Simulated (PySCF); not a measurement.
# C2CeN2 (Ce(CN)22+): the cost of one run

Computed with PySCF 2.14.0. Level: PBE0, Ce lcecp-2-SVP with ECP46, C def2-SVP, N def2-SVP; scalar-relativistic core potentials, no spin–orbit coupling.

1 further run of the same task is left out (for a known fault of the program).

### 1 Starting geometry

5 atoms, charge 2, spin multiplicity 1.

Bond lengths: Ce1–C2 2.401 Å, Ce1–C4 2.401 Å, C2–N3 1.170 Å, C4–N5 1.170 Å. Angles: C2–Ce1–C4 131.8°, Ce1–C2–N3 180.0°, Ce1–C4–N5 180.0°.

As a file:

```xyz
5
charge 2, multiplicity 1
Ce    0.00000    0.00000    0.00000
C     2.19170    0.00000    0.98080
N     3.25960    0.00000    1.45880
C    -2.19170    0.00000    0.98080
N    -3.25960    0.00000    1.45880
```

Formal oxidation states: Ce +4. The 4f shell is empty and lies in the core potential.

### 2 SCF at the start, singlet

Input file run.py (the lines that set the calculation):

```python
mol = gto.M(atom='''
Ce     0.00000     0.00000     0.00000
C      2.19170     0.00000     0.98080
N      3.25960     0.00000     1.45880
C     -2.19170     0.00000     0.98080
N     -3.25960     0.00000     1.45880''',
    basis={'Ce': 'lcecp-2-SVP', 'C': 'def2-SVP', 'N': 'def2-SVP'},
    ecp={'Ce': 'lcecp-2-SVP'},
    charge=2, spin=0)
mf = dft.RKS(mol, xc='PBE0')
mf.grids.atom_grid = (50, 194)  # f atoms: unpruned, at least (60, 302)
mf = mf.density_fit()  # fitting sets: Ce AutoAux, C def2-universal-JKFIT, N def2-universal-JKFIT
mf.conv_tol = 1e-08; mf.max_cycle = 55
mf.kernel(dm0)  # dm0: free metal ions and neutral atoms
```

The run is started by

```sh
> OMP_NUM_THREADS=2 python run.py
```

What time and memory should one allow on 2 threads of Arm Neoverse V1, shared host?

About 5.3 s, with a peak of 0.41 GiB.
